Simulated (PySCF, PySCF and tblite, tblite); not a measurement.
# F2C=CHCOOEt (F cis to ester) (C₅H₆F₂O₂): conformers and averaged spectra, part 2 of 3

PySCF and tblite. Atoms count from 0. Earlier steps stand in the parts before.

## 8. Shieldings, conformer 1: WP04/pcSseg-1 in chloroform

Job settings and geometry (Å):

```
{"job": {"xc": "WP04", "basis": "pcSseg-1", "solvent": "chloroform", "kind": "nmr", "pop": true}, "charge": 0, "multiplicity": 1}
C     -1.819249     0.939790    -0.660045
C     -1.600366     0.313335     0.698006
O     -0.223639     0.014709     0.930501
C      0.242527    -1.119390     0.396948
O     -0.426986    -1.883645    -0.252969
C      1.666313    -1.355623     0.678554
C      2.483018    -0.593022     1.410365
F      3.740821    -0.886776     1.601181
F      2.181288     0.509545     2.024049
H     -1.578481     0.224867    -1.459535
H     -1.194965     1.837620    -0.782412
H     -2.873288     1.235513    -0.771427
H     -2.188318    -0.610803     0.802646
H     -1.874058     1.004515     1.507327
H      2.092882    -2.257405     0.239884
```

Output:

```text
coarse grid: 13496 points
cycle   1  E = -554.6574312919  dE =  1.558e+00  |g| = 1.579e+00  |ddm| = 3.625e+00
cycle   2  E = -553.5534059111  dE =  1.104e+00  |g| = 2.816e+00  |ddm| = 3.130e+00
cycle   3  E = -555.0118699285  dE = -1.458e+00  |g| = 5.647e-01  |ddm| = 2.605e+00
cycle   4  E = -555.0667732028  dE = -5.490e-02  |g| = 2.249e-01  |ddm| = 5.005e-01
cycle   5  E = -555.0742802536  dE = -7.507e-03  |g| = 7.518e-02  |ddm| = 1.521e-01
cycle   6  E = -555.0753797402  dE = -1.099e-03  |g| = 1.458e-02  |ddm| = 5.343e-02
cycle   7  E = -555.0754169565  dE = -3.722e-05  |g| = 5.259e-03  |ddm| = 1.193e-02
cycle   8  E = -555.0754221456  dE = -5.189e-06  |g| = 1.508e-03  |ddm| = 4.309e-03
final grid: 133896 points
cycle   9  E = -555.1977041763  dE = -6.541e-05  |g| = 1.224e-02  |ddm| = 3.530e-02
cycle  10  E = -555.1976530044  dE =  5.117e-05  |g| = 2.077e-02  |ddm| = 2.000e-02
cycle  11  E = -555.1977316777  dE = -7.867e-05  |g| = 2.585e-03  |ddm| = 1.327e-02
cycle  12  E = -555.1977329422  dE = -1.264e-06  |g| = 5.443e-04  |ddm| = 1.750e-03
cycle  13  E = -555.1977329780  dE = -3.582e-08  |g| = 2.896e-04  |ddm| = 4.844e-04
cycle  14  E = -555.1977329940  dE = -1.604e-08  |g| = 5.979e-05  |ddm| = 2.097e-04
cycle  15  E = -555.1977329947  dE = -6.611e-10  |g| = 2.260e-05  |ddm| = 5.409e-05
converged SCF energy = -555.1977329947

GIAO shielding tensors (ppm)
atom      isotropic    diamagn.    paramagn.     s11        s22        s33       span
  0 C      155.517     250.208     -94.691    137.861    157.925    170.764     32.903
  1 C      106.942     245.999    -139.057     66.307    103.470    151.048     84.741
  2 O      104.146     408.005    -303.860    -68.879    171.327    209.988    278.867
  3 C        2.611     252.789    -250.177    -91.671     38.048     61.457    153.128
  4 O      -91.291     407.188    -498.479   -348.744   -214.423    289.293    638.038
  5 C       86.727     255.865    -169.137     35.176     97.467    127.540     92.364
  6 C       -1.783     251.286    -253.068    -89.815     41.184     43.283    133.097
  7 F      244.704     471.949    -227.245    193.888    242.149    298.076    104.189
  8 F      234.721     478.574    -243.853    154.907    272.980    276.275    121.368
  9 H       29.875      32.682      -2.807     25.586     30.131     33.908      8.322
 10 H       30.297      31.914      -1.617     26.721     28.797     35.372      8.652
 11 H       30.470      27.413       3.057     26.953     27.411     37.047     10.094
 12 H       26.991      30.190      -3.200     23.420     26.782     30.770      7.350
 13 H       27.768      29.371      -1.603     22.912     27.911     32.483      9.571
 14 H       26.648      28.316      -1.669     23.000     27.400     29.543      6.543
```

Run time: 38 s. Hardware: 1 thread of Arm Neoverse N1, shared host; peak memory 1.1 GiB.

This run: HOMO -9.35 eV, LUMO -3.59 eV; dipole 1.61 D.

## 9. Single-point energy, conformer 1: CAM-B3LYP/def2-SVPD in chloroform

The job, as its differences from that of step 8:

```diff
@@ -1,2 +1,2 @@
-{"job": {"xc": "WP04", "basis": "pcSseg-1", "solvent": "chloroform", "kind": "nmr", "pop": true}, "charge": 0, "multiplicity": 1}
+{"job": {"xc": "CAM-B3LYP", "basis": "def2-SVPD", "solvent": "chloroform", "kind": "sp"}, "charge": 0, "multiplicity": 1}
 C     -1.819249     0.939790    -0.660045
```

Output:

```text
coarse grid: 13496 points
cycle   1  E = -543.3500148680  dE =  1.714e+00  |g| = 1.115e+00  |ddm| = 5.678e+00
cycle   2  E = -543.1473987487  dE =  2.026e-01  |g| = 1.579e+00  |ddm| = 3.607e+00
cycle   3  E = -543.5930132255  dE = -4.456e-01  |g| = 1.853e-01  |ddm| = 2.360e+00
cycle   4  E = -543.5982306842  dE = -5.217e-03  |g| = 8.391e-02  |ddm| = 2.783e-01
cycle   5  E = -543.5995372403  dE = -1.307e-03  |g| = 1.592e-02  |ddm| = 9.669e-02
cycle   6  E = -543.5995947208  dE = -5.748e-05  |g| = 5.931e-03  |ddm| = 3.233e-02
cycle   7  E = -543.5996047403  dE = -1.002e-05  |g| = 1.688e-03  |ddm| = 1.605e-02
cycle   8  E = -543.5996060040  dE = -1.264e-06  |g| = 9.344e-04  |ddm| = 6.237e-03
final grid: 133896 points
cycle   9  E = -543.6985536297  dE = -4.115e-05  |g| = 4.378e-03  |ddm| = 9.094e-02
cycle  10  E = -543.6985530461  dE =  5.836e-07  |g| = 4.970e-03  |ddm| = 1.146e-02
cycle  11  E = -543.6985573358  dE = -4.290e-06  |g| = 4.182e-04  |ddm| = 5.125e-03
cycle  12  E = -543.6985573625  dE = -2.672e-08  |g| = 2.153e-04  |ddm| = 7.603e-04
cycle  13  E = -543.6985573723  dE = -9.846e-09  |g| = 5.487e-05  |ddm| = 3.644e-04
cycle  14  E = -543.6985573729  dE = -5.540e-10  |g| = 1.626e-05  |ddm| = 7.185e-05
converged SCF energy = -543.6985573729
```

Run time: 34 s. Hardware: 1 thread of Arm Neoverse N1, shared host; peak memory 1.1 GiB.

In short: HOMO -9.50 eV, LUMO -0.16 eV; dipole 1.69 D.

## 10. Shieldings, conformer 2: WP04/pcSseg-1 in chloroform

Job settings and geometry (Å):

```
{"job": {"xc": "WP04", "basis": "pcSseg-1", "solvent": "chloroform", "kind": "nmr", "pop": false}, "charge": 0, "multiplicity": 1}
C     -2.410299     0.605797    -0.145247
C     -1.632934    -0.688222    -0.063798
O     -0.342441    -0.565128    -0.660546
C      0.624838    -0.042066     0.106751
O      0.465617     0.302606     1.250931
C      1.877461     0.040219    -0.657297
C      3.007296     0.535715    -0.145143
F      4.118644     0.620149    -0.823686
F      3.169212     0.992307     1.056008
H     -2.493837     0.949564    -1.187204
H     -1.919926     1.389040     0.449947
H     -3.425900     0.461036     0.251985
H     -2.128248    -1.490533    -0.627974
H     -1.514199    -1.006984     0.982521
H      1.897945    -0.309047    -1.688447
```

Output:

```text
coarse grid: 13496 points
cycle   1  E = -554.6590812389  dE =  1.559e+00  |g| = 1.578e+00  |ddm| = 3.613e+00
cycle   2  E = -553.6674410072  dE =  9.916e-01  |g| = 2.738e+00  |ddm| = 2.813e+00
cycle   3  E = -555.0276303036  dE = -1.360e+00  |g| = 4.946e-01  |ddm| = 2.229e+00
cycle   4  E = -555.0672605342  dE = -3.963e-02  |g| = 2.226e-01  |ddm| = 4.248e-01
cycle   5  E = -555.0749276838  dE = -7.667e-03  |g| = 6.856e-02  |ddm| = 1.541e-01
cycle   6  E = -555.0758677674  dE = -9.401e-04  |g| = 1.487e-02  |ddm| = 5.398e-02
cycle   7  E = -555.0759079672  dE = -4.020e-05  |g| = 6.180e-03  |ddm| = 1.421e-02
cycle   8  E = -555.0759162761  dE = -8.309e-06  |g| = 1.796e-03  |ddm| = 5.121e-03
final grid: 133896 points
cycle   9  E = -555.1987555984  dE = -5.816e-05  |g| = 1.220e-02  |ddm| = 3.235e-02
cycle  10  E = -555.1987050825  dE =  5.052e-05  |g| = 2.057e-02  |ddm| = 1.936e-02
cycle  11  E = -555.1987833864  dE = -7.830e-05  |g| = 2.304e-03  |ddm| = 1.263e-02
cycle  12  E = -555.1987844291  dE = -1.043e-06  |g| = 5.163e-04  |ddm| = 1.599e-03
cycle  13  E = -555.1987844606  dE = -3.142e-08  |g| = 2.981e-04  |ddm| = 4.618e-04
cycle  14  E = -555.1987844774  dE = -1.689e-08  |g| = 4.969e-05  |ddm| = 2.078e-04
cycle  15  E = -555.1987844779  dE = -4.338e-10  |g| = 2.050e-05  |ddm| = 4.644e-05
converged SCF energy = -555.1987844779

GIAO shielding tensors (ppm)
atom      isotropic    diamagn.    paramagn.     s11        s22        s33       span
  0 C      155.452     248.820     -93.368    137.801    157.780    170.776     32.974
  1 C      107.358     246.286    -138.928     66.569    104.281    151.224     84.654
  2 O       96.548     406.371    -309.823    -68.558    164.102    194.099    262.657
  3 C        2.304     252.406    -250.102    -95.318     41.587     60.644    155.962
  4 O      -70.885     407.913    -478.799   -314.162   -215.863    317.369    631.531
  5 C       87.472     256.744    -169.273     29.437    101.801    131.177    101.740
  6 C       -1.912     251.489    -253.401    -93.231     40.351     47.145    140.376
  7 F      242.703     471.339    -228.636    182.708    240.323    305.078    122.370
  8 F      238.139     475.973    -237.834    150.174    278.284    285.959    135.784
  9 H       30.322      29.756       0.566     26.905     28.516     35.544      8.639
 10 H       29.949      32.035      -2.086     25.665     30.324     33.859      8.194
 11 H       30.501      26.673       3.828     27.000     27.480     37.022     10.023
 12 H       27.875      29.060      -1.185     23.115     27.792     32.719      9.604
 13 H       26.940      31.526      -4.587     23.441     26.961     30.418      6.977
 14 H       26.470      30.735      -4.265     22.807     26.472     30.131      7.324
```

Wall time 34 s (1 thread of Arm Neoverse N1, shared host); peak memory 1.1 GiB.

This run: HOMO -9.34 eV, LUMO -3.58 eV; dipole 2.84 D.

## 11. Single-point energy, conformer 2: CAM-B3LYP/def2-SVPD in chloroform

The job, as its differences from that of step 10:

```diff
@@ -1,2 +1,2 @@
-{"job": {"xc": "WP04", "basis": "pcSseg-1", "solvent": "chloroform", "kind": "nmr", "pop": false}, "charge": 0, "multiplicity": 1}
+{"job": {"xc": "CAM-B3LYP", "basis": "def2-SVPD", "solvent": "chloroform", "kind": "sp"}, "charge": 0, "multiplicity": 1}
 C     -2.410299     0.605797    -0.145247
```

Output:

```text
coarse grid: 13496 points
cycle   1  E = -543.3530659637  dE =  1.716e+00  |g| = 1.112e+00  |ddm| = 5.736e+00
cycle   2  E = -543.1729142267  dE =  1.802e-01  |g| = 1.543e+00  |ddm| = 3.629e+00
cycle   3  E = -543.5953526614  dE = -4.224e-01  |g| = 1.632e-01  |ddm| = 2.333e+00
cycle   4  E = -543.5991732024  dE = -3.821e-03  |g| = 8.376e-02  |ddm| = 2.783e-01
cycle   5  E = -543.6004985627  dE = -1.325e-03  |g| = 1.565e-02  |ddm| = 9.876e-02
cycle   6  E = -543.6005533265  dE = -5.476e-05  |g| = 5.728e-03  |ddm| = 3.152e-02
cycle   7  E = -543.6005626336  dE = -9.307e-06  |g| = 1.588e-03  |ddm| = 1.335e-02
final grid: 133896 points
cycle   8  E = -543.6993299469  dE = -3.779e-05  |g| = 4.968e-03  |ddm| = 7.631e-02
cycle   9  E = -543.6993281120  dE =  1.835e-06  |g| = 6.071e-03  |ddm| = 1.416e-02
cycle  10  E = -543.6993348503  dE = -6.738e-06  |g| = 4.299e-04  |ddm| = 6.949e-03
cycle  11  E = -543.6993348852  dE = -3.489e-08  |g| = 2.014e-04  |ddm| = 8.409e-04
cycle  12  E = -543.6993348944  dE = -9.174e-09  |g| = 6.421e-05  |ddm| = 3.530e-04
cycle  13  E = -543.6993348952  dE = -8.240e-10  |g| = 2.442e-05  |ddm| = 1.013e-04
converged SCF energy = -543.6993348952
```

Wall time 32 s (1 thread of Arm Neoverse N1, shared host); peak memory 1.1 GiB.

In short: HOMO -9.49 eV, LUMO -0.15 eV; dipole 2.88 D.

## 12. Shieldings, conformer 3: WP04/pcSseg-1 in chloroform

Job settings and geometry (Å):

```
{"job": {"xc": "WP04", "basis": "pcSseg-1", "solvent": "chloroform", "kind": "nmr", "pop": false}, "charge": 0, "multiplicity": 1}
C     -2.596400     0.317116     0.312446
C     -1.539684    -0.679073    -0.098240
O     -0.250580    -0.138340     0.184675
C      0.677443    -0.173884    -0.784105
O      0.507619    -0.652198    -1.876760
C      1.913266     0.458917    -0.300529
C      3.007558     0.584170    -1.056322
F      4.104053     1.150674    -0.632223
F      3.144751     0.180979    -2.279054
H     -2.515876     1.240667    -0.279974
H     -2.500549     0.580449     1.376217
H     -3.598545    -0.107907     0.151827
H     -1.593675    -0.924176    -1.168457
H     -1.633268    -1.617457     0.472258
H      1.949854     0.851474     0.714371
```

Output:

```text
coarse grid: 13496 points
cycle   1  E = -554.6610939940  dE =  1.558e+00  |g| = 1.578e+00  |ddm| = 3.603e+00
cycle   2  E = -553.6751817026  dE =  9.859e-01  |g| = 2.736e+00  |ddm| = 2.841e+00
cycle   3  E = -555.0295786855  dE = -1.354e+00  |g| = 4.930e-01  |ddm| = 2.248e+00
cycle   4  E = -555.0688357106  dE = -3.926e-02  |g| = 2.225e-01  |ddm| = 4.252e-01
cycle   5  E = -555.0765672546  dE = -7.732e-03  |g| = 6.757e-02  |ddm| = 1.541e-01
cycle   6  E = -555.0774778055  dE = -9.106e-04  |g| = 1.461e-02  |ddm| = 5.256e-02
cycle   7  E = -555.0775161517  dE = -3.835e-05  |g| = 6.091e-03  |ddm| = 1.388e-02
cycle   8  E = -555.0775241984  dE = -8.047e-06  |g| = 1.803e-03  |ddm| = 5.080e-03
final grid: 133896 points
cycle   9  E = -555.1985693897  dE = -5.843e-05  |g| = 1.262e-02  |ddm| = 3.279e-02
cycle  10  E = -555.1985101920  dE =  5.920e-05  |g| = 2.172e-02  |ddm| = 2.037e-02
cycle  11  E = -555.1985991659  dE = -8.897e-05  |g| = 2.906e-03  |ddm| = 1.383e-02
cycle  12  E = -555.1986007850  dE = -1.619e-06  |g| = 5.901e-04  |ddm| = 1.930e-03
cycle  13  E = -555.1986008330  dE = -4.791e-08  |g| = 2.701e-04  |ddm| = 4.946e-04
cycle  14  E = -555.1986008471  dE = -1.420e-08  |g| = 5.259e-05  |ddm| = 1.988e-04
cycle  15  E = -555.1986008477  dE = -5.261e-10  |g| = 2.183e-05  |ddm| = 5.242e-05
converged SCF energy = -555.1986008477

GIAO shielding tensors (ppm)
atom      isotropic    diamagn.    paramagn.     s11        s22        s33       span
  0 C      154.683     247.245     -92.562    139.798    153.772    170.480     30.681
  1 C      110.305     246.638    -136.332     70.878    107.077    152.961     82.083
  2 O       98.882     407.748    -308.866    -71.805    167.720    200.732    272.537
  3 C        3.529     250.327    -246.798    -95.042     45.483     60.146    155.188
  4 O      -61.480     405.001    -466.480   -301.266   -203.877    320.704    621.970
  5 C       87.318     256.639    -169.322     29.420    102.069    130.465    101.044
  6 C       -1.864     251.617    -253.481    -93.206     40.404     47.210    140.416
  7 F      242.785     471.596    -228.810    182.741    240.411    305.204    122.463
  8 F      238.189     474.224    -236.034    150.611    278.107    285.850    135.239
  9 H       30.361      30.443      -0.082     26.785     29.033     35.264      8.478
 10 H       30.045      30.000       0.045     26.553     28.439     35.143      8.590
 11 H       30.382      26.037       4.345     26.721     27.627     36.798     10.076
 12 H       26.445      31.376      -4.931     21.832     28.517     28.987      7.155
 13 H       28.033      30.149      -2.117     23.328     27.651     33.120      9.792
 14 H       26.483      32.059      -5.575     22.747     26.406     30.295      7.548
```

Wall time 34 s (1 thread of Arm Neoverse N1, shared host); peak memory 1.1 GiB.

This run: HOMO -9.34 eV, LUMO -3.56 eV; dipole 3.05 D.

## 13. Single-point energy, conformer 3: CAM-B3LYP/def2-SVPD in chloroform

The job, as its differences from that of step 12:

```diff
@@ -1,2 +1,2 @@
-{"job": {"xc": "WP04", "basis": "pcSseg-1", "solvent": "chloroform", "kind": "nmr", "pop": false}, "charge": 0, "multiplicity": 1}
+{"job": {"xc": "CAM-B3LYP", "basis": "def2-SVPD", "solvent": "chloroform", "kind": "sp"}, "charge": 0, "multiplicity": 1}
 C     -2.596400     0.317116     0.312446
```

Output:

```text
coarse grid: 13496 points
cycle   1  E = -543.3544598842  dE =  1.713e+00  |g| = 1.111e+00  |ddm| = 5.705e+00
cycle   2  E = -543.1763814132  dE =  1.781e-01  |g| = 1.539e+00  |ddm| = 3.645e+00
cycle   3  E = -543.5958095431  dE = -4.194e-01  |g| = 1.622e-01  |ddm| = 2.341e+00
cycle   4  E = -543.5995675946  dE = -3.758e-03  |g| = 8.376e-02  |ddm| = 2.707e-01
cycle   5  E = -543.6008954051  dE = -1.328e-03  |g| = 1.539e-02  |ddm| = 9.884e-02
cycle   6  E = -543.6009479438  dE = -5.254e-05  |g| = 5.756e-03  |ddm| = 3.012e-02
cycle   7  E = -543.6009572305  dE = -9.287e-06  |g| = 1.529e-03  |ddm| = 1.343e-02
final grid: 133896 points
cycle   8  E = -543.6986229108  dE = -3.842e-05  |g| = 4.741e-03  |ddm| = 8.502e-02
cycle   9  E = -543.6986213217  dE =  1.589e-06  |g| = 5.739e-03  |ddm| = 1.410e-02
cycle  10  E = -543.6986274769  dE = -6.155e-06  |g| = 4.994e-04  |ddm| = 6.716e-03
cycle  11  E = -543.6986275194  dE = -4.253e-08  |g| = 2.406e-04  |ddm| = 8.871e-04
cycle  12  E = -543.6986275302  dE = -1.083e-08  |g| = 9.616e-05  |ddm| = 4.339e-04
cycle  13  E = -543.6986275321  dE = -1.845e-09  |g| = 1.934e-05  |ddm| = 1.297e-04
cycle  14  E = -543.6986275322  dE = -1.191e-10  |g| = 6.806e-06  |ddm| = 4.750e-05
converged SCF energy = -543.6986275322
```

It took 34 s on 1 thread of Arm Neoverse N1, shared host; peak memory 1.1 GiB.

In short: HOMO -9.49 eV, LUMO -0.14 eV; dipole 3.07 D.

[end of part 2 of 3]
